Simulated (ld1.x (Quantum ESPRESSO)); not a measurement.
# Pd, ultrasoft: a sweep of the scale of all radii

One potential is built and tested. Then the scale of all radii is changed, to learn what it costs or gains.

Method: ld1.x (Quantum ESPRESSO) 7.5, LDA (PZ), scalar-relativistic.

1 further run of the same task is left out (it didn't finish).

**1. The design**

Typed settings, in words:

```
element                 : palladium (Pd, Z = 46)
type                    : ultrasoft
frozen core             : [Ar] 3d10
valence charge          : 18
reference configuration : 4s2 4p6 4d9.75 5s0 5p0 (charge +0.25)
partial waves           : 4s (bound): rcut 1.40, rcutus 1.85 bohr; 5s (bound, empty): rcut 1.40, rcutus 1.85 bohr; 4p (bound): rcut 1.40, rcutus 1.60 bohr; 5p (bound, empty): rcut 1.40, rcutus 1.60 bohr; 4d (bound): rcut 1.25, rcutus 1.45 bohr; 4d channel at 0.5 Ry: rcut 1.25, rcutus 1.45 bohr; 4f channel at 0.5 Ry: rcut 1.65, rcutus 2.15 bohr; 4f channel at 1.25 Ry: rcut 1.65, rcutus 2.15 bohr
local potential         : all-electron potential smoothed inside 1.55 bohr (lloc = -1)
core correction         : Bessel-smoothed model core inside 0.85 bohr
augmentation charge     : PSQ, inside the norm-conserving radii
```

An earlier all-electron run gives the scale for the radii.

All-electron outer shells of the reference configuration (LDA (PZ), scalar-relativistic, ld1.x):

| shell | level (eV) | outermost node (bohr) | outermost maximum (bohr) |
| --- | --- | --- | --- |
| 3p | -518.38 | 0.15 | 0.34 |
| 3d | -328.52 | – | 0.28 |
| 4s | -87.99 | 0.45 | 0.85 |
| 4p | -53.91 | 0.46 | 0.91 |
| 4d | -6.71 | 0.45 | 1.10 |
| 5s | -5.39 | 1.15 | 2.58 |
| 5p | -1.62 | 1.31 | 3.66 |

**2. The first potential**

Input file Pd.in:

```
 &input
   title='Pd', zed=46., rel=1, dft='PZ', iswitch=3,
   config='[Kr] 4d9.75 4f-2 5s0 5p0',
   nld=4, rlderiv=2.35, eminld=-8.0, emaxld=5.0, deld=0.04
 /
 &inputp
   pseudotype=3, tm=.true., lloc=-1, rcloc=1.55,
   nlcc=.true., new_core_ps=.true., rcore=0.85,
   which_augfun='PSQ', rmatch_augfun_nc=.true.,
   file_pseudopw='Pd.UPF', file_wfcaegen='ae.wfc', file_wfcncgen='nc.wfc', file_beta='beta', file_chi='chi', file_wfcusgen='us.wfc'
 /
8
4S  1  0   2.00   0.00  1.40  1.85  0.0
5S  2  0   0.00   0.00  1.40  1.85  0.0
4P  2  1   6.00   0.00  1.40  1.60  0.0
5P  3  1   0.00   0.00  1.40  1.60  0.0
4D  3  2   9.75   0.00  1.25  1.45  0.0
4D  3  2   0.00   0.50  1.25  1.45  0.0
4F  4  3  -2.00   0.50  1.65  2.15  0.0
4F  4  3  -2.00   1.25  1.65  2.15  0.0
 &test
   configts(1)='4s2 4p6 4d9.75 5s0 5p0'
 /
```

Launch:

```
$ ld1.x < Pd.in > Pd.out
```

The output, Pd.out (without the banner and most projector matrices):

```text
     Program LD1 v.7.5
     --------------------------- All-electron run ----------------------------

     Pd
     scalar relativistic calculation

     atomic number is 46.00
     dft =PZ   lsd =0 sic =0 latt =0  beta=0.20 tr2=1.0E-14
     Exchange-correlation= PZ
                           (   1   1   0   0   0   0   0)
     mesh =1235 r(mesh) =  99.12271 a.u. xmin = -7.00 dx = 0.01250
     1 Ry =  13.60569312 eV, c = 137.03599908

     n l     nl                  e(Ry)          e(Ha)          e(eV)
     1 0     1S 1( 2.00)     -1774.1347      -887.0673    -24138.3319
     2 0     2S 1( 2.00)      -259.2514      -129.6257     -3527.2949
     2 1     2P 1( 6.00)      -232.6095      -116.3048     -3164.8135
     3 0     3S 1( 2.00)       -46.8577       -23.4288      -637.5309
     3 1     3P 1( 6.00)       -38.1004       -19.0502      -518.3818
     4 0     4S 1( 2.00)        -6.4674        -3.2337       -87.9937
     4 1     4P 1( 6.00)        -3.9620        -1.9810       -53.9062
     3 2     3D 1(10.00)       -24.1455       -12.0728      -328.5169
     4 2     4D 1( 9.75)        -0.4931        -0.2466        -6.7095
     5 0     5S 1( 0.00)        -0.3963        -0.1981        -5.3913
     5 1     5P 1( 0.00)        -0.1193        -0.0596        -1.6231

     final scf error:  3.1E-15 reached in  24 iterations

     Etot =  -10082.160663 Ry,   -5041.080331 Ha, -137174.783995 eV

     Ekin =   10454.929015 Ry,    5227.464508 Ha,  142246.555805 eV
     Encl =  -24364.100707 Ry,  -12182.050353 Ha, -331490.477433 eV
     Eh   =    4105.051402 Ry,    2052.525701 Ha,   55852.069630 eV
     Exc  =    -278.040374 Ry,    -139.020187 Ha,   -3782.931998 eV

     normalization and overlap integrals

     s(1S/1S) =  1.000000  <r> =   0.0319  <r2> =    0.0014  r(max) =   0.0207
     s(2S/2S) =  1.000000  <r> =   0.1385  <r2> =    0.0226  r(max) =   0.1175
     s(2P/2P) =  1.000000  <r> =   0.1207  <r2> =    0.0178  r(max) =   0.0938
     s(3S/3S) =  1.000000  <r> =   0.3800  <r2> =    0.1652  r(max) =   0.3443
     s(3P/3P) =  1.000000  <r> =   0.3792  <r2> =    0.1671  r(max) =   0.3358
     s(4S/4S) =  1.000000  <r> =   0.9456  <r2> =    1.0151  r(max) =   0.8469
     s(4P/4P) =  1.000000  <r> =   1.0428  <r2> =    1.2505  r(max) =   0.9129
     s(3D/3D) =  1.000000  <r> =   0.3579  <r2> =    0.1529  r(max) =   0.2819
     s(4D/4D) =  1.000000  <r> =   1.5534  <r2> =    3.0484  r(max) =   1.1012
     s(5S/5S) =  1.000000  <r> =   3.1863  <r2> =   11.7396  r(max) =   2.5763
     s(5P/5P) =  1.000000  <r> =   4.7896  <r2> =   27.4083  r(max) =   3.6560

     ------------------------ End of All-electron run ------------------------

     --------------------- Generating US pseudopotential ---------------------

      Generating local potential from pseudized AE potential:
      Matching radius rcloc =   1.5500

      Local pseudo, rcloc= 1.563 Estimated cut-off energy=    10.33 Ry

      Computing core charge for nlcc:

       r > 0.86 : true rho core
      Core charge pseudized with two Bessel functions
      Integrated core pseudo-charge :   5.56
      Wfc-us  4S rcutus= 1.861  Estimated cut-off energy=    16.62 Ry
      Wfc-us  5S rcutus= 1.861  Estimated cut-off energy=    33.89 Ry
      Wfc-us  4P rcutus= 1.602  Estimated cut-off energy=    32.98 Ry
      Wfc-us  5P rcutus= 1.602  Estimated cut-off energy=    60.08 Ry
      Wfc-us  4D rcutus= 1.450  Estimated cut-off energy=    54.19 Ry
      Wfc-us  4D rcutus= 1.450  Estimated cut-off energy=    57.60 Ry
      Wfc-us  4F rcutus= 2.163  Estimated cut-off energy=    30.24 Ry
      Wfc-us  4F rcutus= 2.163  Estimated cut-off energy=    30.99 Ry

     Q pseudized with Bessel functions
     Expected ecutrho=     291.8570 due to l1=  2   l2=  3

     ------------------- End of pseudopotential generation -------------------

     [... the all-electron block is printed once more ...]


     Computing logarithmic derivative in   2.34580
     Computing logarithmic derivative in   2.34580
     Computing the partial wave expansion
     R is outside the sphere for l=    0 j= 0.00
     R is outside the sphere for l=    0 j= 0.00
     R is outside the sphere for l=    1 j= 0.00
     R is outside the sphere for l=    1 j= 0.00
     R is outside the sphere for l=    2 j= 0.00
     R is outside the sphere for l=    2 j= 0.00
     R is outside the sphere for l=    3 j= 0.00
     R is outside the sphere for l=    3 j= 0.00

     ---------------------- Testing the pseudopotential ----------------------

     Pd
     scalar relativistic calculation

     atomic number is 46.00   valence charge is 18.00
     dft =PZ   lsd =0 sic =0 latt =0  beta=0.20 tr2=1.0E-14
     mesh =1235 r(mesh) =  99.12271 xmin = -7.00 dx = 0.01250

     n l     nl             e AE (Ry)        e PS (Ry)    De AE-PS (Ry)
     1 0     4S   1( 2.00)       -6.46741       -6.46741       -0.00000
     2 1     4P   1( 6.00)       -3.96203       -3.96203       -0.00000
     3 2     4D   1( 9.75)       -0.49314       -0.49314        0.00000
     2 0     5S   1( 0.00)       -0.39625       -0.39625        0.00000
     3 1     5P   1( 0.00)       -0.11929       -0.11929       -0.00000

     eps = 1.0E-15  iter =  4

     Etot =  -10082.160663 Ry,   -5041.080331 Ha, -137174.783995 eV
     Etotps =  -272.166603 Ry,    -136.083302 Ha,   -3703.015281 eV

     Ekin =      83.966454 Ry,      41.983227 Ha,    1142.421809 eV
     Encl =    -540.725498 Ry,    -270.362749 Ha,   -7356.945187 eV
     Ehrt =     223.056179 Ry,     111.528089 Ha,    3034.833920 eV
     Ecxc =     -42.731763 Ry,     -21.365881 Ha,    -581.395252 eV
     (Ecc =     -14.113096 Ry,      -7.056548 Ha,    -192.018454 eV)
     Epseu=       4.268024 Ry,       2.134012 Ha,      58.069429 eV

     ---------------------- End of pseudopotential test ----------------------
```

Wall time 2.4 s (1 thread, shared host). This counts the later configuration tests of the new file too.

Partial waves on a coarse radial grid (AE all-electron, PS pseudo):

```tsv
r (bohr)	4d AE	4d PS	5s AE	5s PS
0.108	-0.2168	0.0039	0.1044	0.2522
0.215	-0.4190	0.0295	-0.1176	0.4765
0.322	-0.3146	0.0916	-0.1554	0.6535
0.430	-0.0465	0.1954	-0.0145	0.7682
0.538	0.2430	0.3321	0.1453	0.8112
0.645	0.4831	0.4820	0.2439	0.7844
0.752	0.6567	0.6242	0.2696	0.6976
0.860	0.7677	0.7397	0.2358	0.5643
0.968	0.8263	0.8146	0.1630	0.4035
1.075	0.8463	0.8467	0.0708	0.2352
1.182	0.8402	0.8439	-0.0282	0.0735
1.290	0.8169	0.8187	-0.1265	-0.0721
1.398	0.7831	0.7832	-0.2179	-0.1944
1.505	0.7437	0.7437	-0.2991	-0.2918
1.612	0.7016	0.7016	-0.3698	-0.3688
1.720	0.6584	0.6584	-0.4306	-0.4307
1.828	0.6157	0.6157	-0.4812	-0.4812
1.935	0.5749	0.5749	-0.5219	-0.5219
2.042	0.5358	0.5358	-0.5541	-0.5541
2.150	0.4985	0.4985	-0.5789	-0.5789
2.258	0.4634	0.4634	-0.5969	-0.5969
2.365	0.4308	0.4308	-0.6088	-0.6088
2.472	0.4003	0.4003	-0.6155	-0.6155
2.580	0.3716	0.3716	-0.6178	-0.6178
2.688	0.3449	0.3449	-0.6162	-0.6162
2.795	0.3203	0.3203	-0.6113	-0.6113
```

[end of part 1 of 3]
